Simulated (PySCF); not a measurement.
# TlF (SMILES [F][Tl]): levels of theory compared

We compute a comparison of 3 runs (M06-2X/def2-TZVPPD, wB97M-V/def2-TZVPPD, SCS-MP2/def2-TZVPPD) of TlF. 

Program for the calculation: PySCF 2.14.0.

1 further run of the same task is left out (set aside as unsound or not needed).

### 1 The structure to begin with

TlF has 2 atoms, charge 0, and is taken as a singlet. SMILES: `[F][Tl]`. The bond length is the measured one.

Bond lengths: F1–Tl2 2.084 Å.

### 2 A single-point energy at M06-2X/def2-TZVPPD (core potential) (run 1)

Contents of input.py:

```python
from pyscf import gto, dft

mol = gto.M(
    atom='''
F      0.000000     0.000000     0.000000
Tl     0.000000     0.000000     3.939017
''',
    verbose=3,
    unit='bohr',
    charge=0,
    ecp={'Tl': 'def2-svp'},
    max_memory=1860,
    basis='def2-tzvppd',
)

ks = dft.RKS(mol)
ks.xc = 'm06-2x'
ks.grids.level = 5
ks.conv_tol = 1e-10
ks.kernel()
if not ks.converged:
    ks = ks.newton().run(ks.mo_coeff, ks.mo_occ)

e_tot = ks.e_tot
print('E = %.10f Eh' % e_tot)
```

Command:

```
$ OMP_NUM_THREADS=1 python input.py
```

What it wrote:

```text
converged SCF energy = -272.30539190575
E = -272.3053919057 Eh
```

Wall time 31 s (1 thread of Intel Xeon at 2.50GHz (Skylake/Cascade Lake), shared host); peak memory 0.51 GiB.

### 3 The energy at wB97M-V/def2-TZVPPD (core potential) (run 2)

Contents of input.py:

```python
from pyscf import gto, dft

mol = gto.Mole()
mol.atom = 'F 0.000000 0.000000 0.000000; Tl 0.000000 0.000000 2.084438'
mol.max_memory = 1860
mol.basis = 'def2-tzvppd'
mol.ecp = {'Tl': 'def2-svp'}
mol.verbose = 3
mol.build()

mf = dft.RKS(mol, xc='wb97m-v')
mf.conv_tol = 1e-10
mf.nlcgrids.level = 1
mf.grids.level = 5
mf.kernel()
if not mf.converged:
    mf = mf.newton().run(mf.mo_coeff, mf.mo_occ)

e_tot = mf.e_tot
print(f'total energy: {e_tot:.8f} hartree')
```

Command:

```
$ OMP_NUM_THREADS=1 python input.py
```

What it wrote:

```text
converged SCF energy = -272.35546825818
total energy: -272.35546826 hartree
```

It took 80 s on 1 thread of Intel Xeon at 2.50GHz (Skylake/Cascade Lake), shared host; peak memory 0.51 GiB.

### 4 A single-point energy at SCS-MP2/def2-TZVPPD (core potential) (run 3)

Contents of calc.py:

```python
from pyscf import gto, mp

molecule = gto.Mole()
molecule.atom = 'F 0.000000 0.000000 0.000000; Tl 0.000000 0.000000 2.084438'
molecule.ecp = {'Tl': 'def2-svp'}
molecule.basis = 'def2-tzvppd'
molecule.charge = 0
molecule.max_memory = 1860
molecule.spin = 0
molecule.verbose = 3
molecule.build()

myscf = molecule.RHF()
myscf.conv_tol = 1e-10
myscf.kernel()
if not myscf.converged:
    myscf = myscf.newton().run(myscf.mo_coeff, myscf.mo_occ)

pt = mp.MP2(myscf, frozen=5).run()
etot = myscf.e_tot + 1.2 * pt.e_corr_os + pt.e_corr_ss / 3
print(f'total energy: {etot:.8f} hartree')
```

Command:

```
$ OMP_NUM_THREADS=1 python calc.py
```

What it wrote:

```text
converged SCF energy = -271.044552871022
E(RMP2) = -271.671364179344  E_corr = -0.626811308321636
E(SCS-RMP2) = -271.624948058102  E_corr = -0.580395187080528
total energy: -271.62494806 hartree
```

Wall time 6.3 s (1 thread of Intel Xeon at 2.50GHz (Skylake/Cascade Lake), shared host); peak memory 0.23 GiB.

### 5 All runs side by side

```tsv
run	level	nlc grid	integration grid	energy (Eh)	dipole moment (D) of the reference	HOMO energy (eV)	LUMO energy (eV)	wall time
1	M06-2X/def2-TZVPPD (core potential)	–	5	-272.305392	4.36	-9.23	-0.97	31 s
2	wB97M-V/def2-TZVPPD (core potential)	1	5	-272.355468	4.11	-10.13	-0.18	80 s
3	SCS-MP2/def2-TZVPPD (core potential)	–	–	-271.624948	4.31	-10.56	0.51	6.3 s
```

### 6 Summary of results

| quantity | value |
| --- | --- |
| run 3: total energy | -271.62495 Eh |
| run 3: dipole moment (Hartree–Fock density) | 4.31 D |
| run 3: HOMO energy (Hartree–Fock orbitals) | -10.56 eV |
| run 3: LUMO energy (Hartree–Fock orbitals) | 0.51 eV |
| run 3: HOMO–LUMO gap (Hartree–Fock orbitals) | 11.07 eV |
| run 3: correlation energy (5 core orbitals frozen) | -580.4 mEh |

**Reading.** Totals of different functionals can't be ranked against each other. All runs together took 2 min, the longest 80 s.
